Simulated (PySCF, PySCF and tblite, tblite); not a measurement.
**C₇H₁₀O₃: conformers and averaged spectra**

Aim: find the conformers of C₇H₁₀O₃ (`C=CC1(C)COC(=O)OC1`), weigh them, and average their properties.

Computed with tblite 0.8.0 (tight binding) and PySCF 2.14.0 (DFT, with response routines of our own); each step states its level. Atoms count from 0 throughout.

### Step 1. The molecule as given

20 atoms, charge 0, multiplicity 1; geometry from: MMFF94s geometry.

Bonds of the start (Å): C0–C1 1.34, C0–H10 1.08, C0–H11 1.10, C1–C2 1.52, C1–H12 1.11, C2–C3 1.55, C2–C4 1.52, C2–C9 1.52, C3–H13 1.09, C3–H14 1.09, C3–H15 1.11, C4–H16 1.10, C4–H17 1.10, C4–O5 1.43, C6–O7 1.23, C6–O8 1.36, C9–H18 1.10, C9–H19 1.10, O5–C6 1.36, O8–C9 1.44.

### Step 2. GFN2-xTB relaxation, conformer 1

What the job is given:

```
{"job": {"xc": "GFN2-xTB", "basis": "xTB", "kind": "relax"}, "charge": 0, "multiplicity": 1}
C     -1.137700    -2.036400    -0.004600
C     -1.059700    -0.770500     0.438100
C     -0.282700     0.388600    -0.172700
C     -1.318300     1.489200    -0.536500
C      0.535200     0.051100    -1.403500
O      1.646900    -0.799400    -1.120100
C      2.271700    -0.826200     0.088300
O      3.216400    -1.578200     0.313800
O      1.814200     0.020000     1.045300
C      0.724500     0.935500     0.821500
H     -0.657500    -2.379900    -0.909200
H     -1.727500    -2.776700     0.546400
H     -1.591300    -0.544300     1.383600
H     -0.825100     2.368000    -0.950600
H     -2.043800     1.129600    -1.267000
H     -1.881300     1.807100     0.368900
H     -0.069300    -0.443800    -2.171400
H      0.941400     0.950600    -1.883000
H      0.265700     1.143100     1.796200
H      1.173000     1.883300     0.480200
```

Command:

```
OMP_NUM_THREADS=1 python ens_run.py task.json out
```

This one command runs the whole study; its stages follow in the order run.

The log of the run:

```text
step      E/eV     max force
  0    -878.37755    3.242
  1    -878.46599    3.330
  2    -878.53279    0.609
  3    -878.54995    0.444
  4    -878.57408    0.300
  5    -878.58217    0.235
  6    -878.58710    0.145
  7    -878.58929    0.100
  8    -878.59117    0.082
  9    -878.59195    0.068
 10    -878.59265    0.064
 11    -878.59335    0.065
 12    -878.59408    0.059
 13    -878.59468    0.048
 14    -878.59522    0.057
 15    -878.59584    0.075
 16    -878.59656    0.077
 17    -878.59720    0.064
 18    -878.59763    0.042
 19    -878.59791    0.038
 20    -878.59791    0.038
 21    -878.59804    0.033
 22    -878.59835    0.052
 23    -878.59847    0.045
 24    -878.59865    0.056
 25    -878.59891    0.049
 26    -878.59907    0.041
 27    -878.59928    0.053
 28    -878.59948    0.043
 29    -878.59958    0.030
 30    -878.59978    0.034
 31    -878.59997    0.041
 32    -878.60023    0.048
 33    -878.60055    0.044
 34    -878.60096    0.057
 35    -878.60138    0.051
 36    -878.60172    0.049
 37    -878.60200    0.043
 38    -878.60228    0.044
 39    -878.60258    0.048
 40    -878.60287    0.042
 41    -878.60306    0.027
 42    -878.60318    0.024
 43    -878.60329    0.027
 44    -878.60340    0.026
 45    -878.60353    0.028
 46    -878.60367    0.028
 47    -878.60380    0.027
 48    -878.60392    0.031
 49    -878.60401    0.026
 50    -878.60409    0.020
 51    -878.60415    0.018
 52    -878.60421    0.019
 53    -878.60426    0.019
 54    -878.60432    0.017
 55    -878.60440    0.020
 56    -878.60448    0.018
 57    -878.60454    0.016
 58    -878.60457    0.014
 59    -878.60461    0.014
 60    -878.60465    0.014
 61    -878.60471    0.018
 62    -878.60477    0.016
 63    -878.60482    0.019
 64    -878.60488    0.017
 65    -878.60493    0.017
 66    -878.60498    0.013
 67    -878.60501    0.014
 68    -878.60503    0.014
 69    -878.60506    0.013
 70    -878.60509    0.013
 71    -878.60513    0.015
 72    -878.60516    0.018
 73    -878.60520    0.020
 74    -878.60525    0.018
 75    -878.60532    0.019
 76    -878.60538    0.020
 77    -878.60542    0.017
 78    -878.60546    0.014
 79    -878.60550    0.016
 80    -878.60555    0.020
 81    -878.60559    0.020
 82    -878.60562    0.013
 83    -878.60564    0.010
 84    -878.60566    0.013
 85    -878.60568    0.015
 86    -878.60570    0.017
 87    -878.60571    0.008
 88    -878.60573    0.008
 89    -878.60573    0.007
 90    -878.60574    0.006
 91    -878.60574    0.006
 92    -878.60575    0.008
 93    -878.60576    0.006
 94    -878.60576    0.007
 95    -878.60577    0.006
 96    -878.60578    0.007
 97    -878.60579    0.007
 98    -878.60580    0.007
 99    -878.60581    0.006
100    -878.60581    0.005
101    -878.60581    0.004
```

It took 0.81 s on 1 thread of AMD EPYC 7B13, shared host.

Gain 0.228 eV; displacement 0.12 Å root mean square.

**GFN2-xTB relaxation, conformer 2**

What the job is given:

```
{"job": {"xc": "GFN2-xTB", "basis": "xTB", "kind": "relax"}, "charge": 0, "multiplicity": 1}
C     -2.414700    -0.921000     0.702200
C     -1.678100    -0.331600    -0.252600
C     -0.210000     0.103400    -0.133200
C     -0.175500     1.643900    -0.333800
C      0.602200    -0.590500    -1.209300
O      2.000600    -0.306600    -1.131000
C      2.647400    -0.048800     0.037800
O      3.861500     0.135900     0.087200
O      1.881900     0.022100     1.158800
C      0.472800    -0.283900     1.168100
H     -2.059300    -1.148000     1.696500
H     -3.462200    -1.183400     0.499000
H     -2.157900    -0.141500    -1.194500
H      0.849500     2.032600    -0.302100
H     -0.614300     1.939200    -1.285400
H     -0.744900     2.146000     0.475700
H      0.489900    -1.676200    -1.172900
H      0.276800    -0.280900    -2.216000
H      0.385600    -1.352300     1.381200
H      0.043700     0.252300     2.021400
```

The log of the run:

```text
step      E/eV     max force
  0    -878.36558    3.323
  1    -878.45079    3.375
  2    -878.51636    0.715
  3    -878.53441    0.460
  4    -878.55856    0.446
  5    -878.56807    0.246
  6    -878.57370    0.158
  7    -878.57614    0.102
  8    -878.57842    0.088
  9    -878.57956    0.069
 10    -878.58047    0.062
 11    -878.58134    0.074
 12    -878.58221    0.076
 13    -878.58286    0.049
 14    -878.58337    0.047
 15    -878.58391    0.065
 16    -878.58451    0.086
 17    -878.58503    0.077
 18    -878.58538    0.052
 19    -878.58562    0.038
 20    -878.58562    0.038
 21    -878.58572    0.030
 22    -878.58590    0.048
 23    -878.58597    0.035
 24    -878.58608    0.032
 25    -878.58623    0.037
 26    -878.58631    0.030
 27    -878.58640    0.033
 28    -878.58644    0.042
 29    -878.58649    0.018
 30    -878.58656    0.019
 31    -878.58661    0.020
 32    -878.58666    0.022
 33    -878.58672    0.019
 34    -878.58678    0.015
 35    -878.58684    0.017
 36    -878.58688    0.018
 37    -878.58692    0.016
 38    -878.58695    0.019
 39    -878.58700    0.018
 40    -878.58703    0.015
 41    -878.58705    0.011
 42    -878.58707    0.011
 43    -878.58709    0.013
 44    -878.58710    0.010
 45    -878.58712    0.009
 46    -878.58714    0.011
 47    -878.58717    0.013
 48    -878.58719    0.013
 49    -878.58722    0.013
 50    -878.58724    0.011
 51    -878.58727    0.013
 52    -878.58731    0.018
 53    -878.58734    0.020
 54    -878.58739    0.016
 55    -878.58745    0.019
 56    -878.58752    0.022
 57    -878.58757    0.017
 58    -878.58760    0.012
 59    -878.58761    0.008
 60    -878.58762    0.007
 61    -878.58763    0.008
 62    -878.58764    0.009
 63    -878.58765    0.010
 64    -878.58767    0.011
 65    -878.58769    0.013
 66    -878.58771    0.012
 67    -878.58773    0.011
 68    -878.58775    0.011
 69    -878.58777    0.015
 70    -878.58779    0.015
 71    -878.58781    0.008
 72    -878.58782    0.008
 73    -878.58783    0.010
 74    -878.58784    0.012
 75    -878.58786    0.012
 76    -878.58788    0.008
 77    -878.58789    0.009
 78    -878.58790    0.008
 79    -878.58791    0.007
 80    -878.58792    0.008
 81    -878.58793    0.008
 82    -878.58794    0.007
 83    -878.58795    0.007
 84    -878.58796    0.006
 85    -878.58797    0.006
 86    -878.58797    0.008
 87    -878.58798    0.009
 88    -878.58798    0.005
 89    -878.58799    0.002
```

It took 0.66 s on 1 thread of AMD EPYC 7B13, shared host.

Relaxing gained 0.222 eV and moved the atoms by 0.08 Å on average (rms).

### Step 3. GFN2-xTB relaxation, conformer 3

What the job is given:

```
{"job": {"xc": "GFN2-xTB", "basis": "xTB", "kind": "relax"}, "charge": 0, "multiplicity": 1}
C      2.598900     0.883300     0.218000
C      1.412400     0.548900     0.760100
C      0.167400     0.054700     0.061500
C      0.310800    -0.023100    -1.483700
C     -1.010500     0.973300     0.418200
O     -2.280000     0.461500    -0.026900
C     -2.561200    -0.861100    -0.088600
O     -3.670300    -1.260000    -0.386400
O     -1.538800    -1.728000     0.176800
C     -0.252600    -1.302400     0.623300
H      2.773200     0.848900    -0.851200
H      3.411900     1.216000     0.845000
H      1.342200     0.621700     1.867000
H      1.115000    -0.728100    -1.756300
H     -0.605000    -0.372200    -1.965300
H      0.547800     0.949600    -1.894600
H     -1.086200     1.150700     1.495000
H     -0.883900     1.953700    -0.055900
H     -0.267400    -1.303500     1.722000
H      0.471200    -2.073100     0.319000
```

The log of the run:

```text
step      E/eV     max force
  0    -878.41219    2.378
  1    -878.47706    2.344
  2    -878.51980    0.614
  3    -878.53835    0.535
  4    -878.55915    0.426
  5    -878.56657    0.207
  6    -878.57103    0.168
  7    -878.57376    0.122
  8    -878.57570    0.089
  9    -878.57666    0.079
 10    -878.57738    0.060
 11    -878.57813    0.086
 12    -878.57883    0.079
 13    -878.57932    0.044
 14    -878.57968    0.039
 15    -878.57968    0.039
 16    -878.57985    0.038
 17    -878.58024    0.070
 18    -878.58036    0.054
 19    -878.58046    0.049
 20    -878.58064    0.036
 21    -878.58072    0.027
 22    -878.58083    0.044
 23    -878.58095    0.047
 24    -878.58109    0.034
 25    -878.58124    0.027
 26    -878.58134    0.022
 27    -878.58140    0.029
 28    -878.58146    0.025
 29    -878.58152    0.017
 30    -878.58157    0.013
 31    -878.58158    0.007
 32    -878.58160    0.008
 33    -878.58162    0.011
 34    -878.58165    0.015
 35    -878.58170    0.017
 36    -878.58174    0.015
 37    -878.58177    0.016
 38    -878.58181    0.014
 39    -878.58185    0.016
 40    -878.58188    0.013
 41    -878.58190    0.010
 42    -878.58192    0.010
 43    -878.58194    0.013
 44    -878.58196    0.015
 45    -878.58199    0.013
 46    -878.58202    0.011
 47    -878.58203    0.010
 48    -878.58204    0.006
 49    -878.58205    0.005
 50    -878.58206    0.005
 51    -878.58206    0.007
 52    -878.58207    0.006
 53    -878.58207    0.004
```

It took 0.41 s on 1 thread of AMD EPYC 7B13, shared host.

The energy fell by 0.170 eV, and the atoms moved 0.05 Å (root mean square).

**GFN2-xTB relaxation, conformer 4**

What the job is given:

```
{"job": {"xc": "GFN2-xTB", "basis": "xTB", "kind": "relax"}, "charge": 0, "multiplicity": 1}
C     -1.503100     1.063600    -1.751600
C     -0.467500     0.410900    -1.249500
C     -0.175200     0.075300     0.232400
C     -1.282600     0.607700     1.167000
C      1.159300     0.658400     0.660100
O      2.270700     0.033300     0.002000
C      2.282600    -1.261800    -0.393800
O      3.278900    -1.771000    -0.889600
O      1.134900    -1.966900    -0.222600
C     -0.041300    -1.428900     0.418400
H     -2.322900     1.459000    -1.146200
H     -1.588500     1.227800    -2.821300
H      0.280000     0.060700    -1.945900
H     -1.372900     1.689900     1.114800
H     -2.260100     0.165600     0.944200
H     -1.058900     0.352600     2.231600
H      1.213400     1.734400     0.426100
H      1.321700     0.554900     1.732900
H     -0.904200    -1.954800     0.007200
H      0.030600    -1.700100     1.480500
```

The log of the run:

```text
step      E/eV     max force
  0    -878.37738    2.946
  1    -878.45568    2.979
  2    -878.50828    0.531
  3    -878.52533    0.461
  4    -878.54766    0.338
  5    -878.55391    0.354
  6    -878.55870    0.153
  7    -878.56187    0.109
  8    -878.56332    0.083
  9    -878.56415    0.076
 10    -878.56485    0.064
 11    -878.56565    0.088
 12    -878.56635    0.080
 13    -878.56685    0.043
 14    -878.56727    0.049
 15    -878.56773    0.056
 16    -878.56822    0.067
 17    -878.56862    0.050
 18    -878.56884    0.035
 19    -878.56884    0.035
 20    -878.56891    0.027
 21    -878.56904    0.045
 22    -878.56909    0.046
 23    -878.56916    0.045
 24    -878.56946    0.027
 25    -878.56952    0.024
 26    -878.56969    0.029
 27    -878.56977    0.033
 28    -878.56985    0.022
 29    -878.56991    0.019
 30    -878.56998    0.023
 31    -878.57007    0.025
 32    -878.57018    0.030
 33    -878.57028    0.025
 34    -878.57038    0.030
 35    -878.57049    0.030
 36    -878.57060    0.024
 37    -878.57070    0.023
 38    -878.57078    0.020
 39    -878.57086    0.017
 40    -878.57092    0.016
 41    -878.57096    0.011
 42    -878.57098    0.009
 43    -878.57099    0.007
 44    -878.57101    0.010
 45    -878.57103    0.015
 46    -878.57107    0.014
 47    -878.57109    0.013
 48    -878.57111    0.011
 49    -878.57113    0.008
 50    -878.57114    0.009
 51    -878.57115    0.006
 52    -878.57115    0.005
 53    -878.57115    0.004
```

Run time: 0.42 s. Hardware: 1 thread of AMD EPYC 7B13, shared host.

The energy fell by 0.194 eV, and the atoms moved 0.06 Å (root mean square).

[end of part 1 of 4]
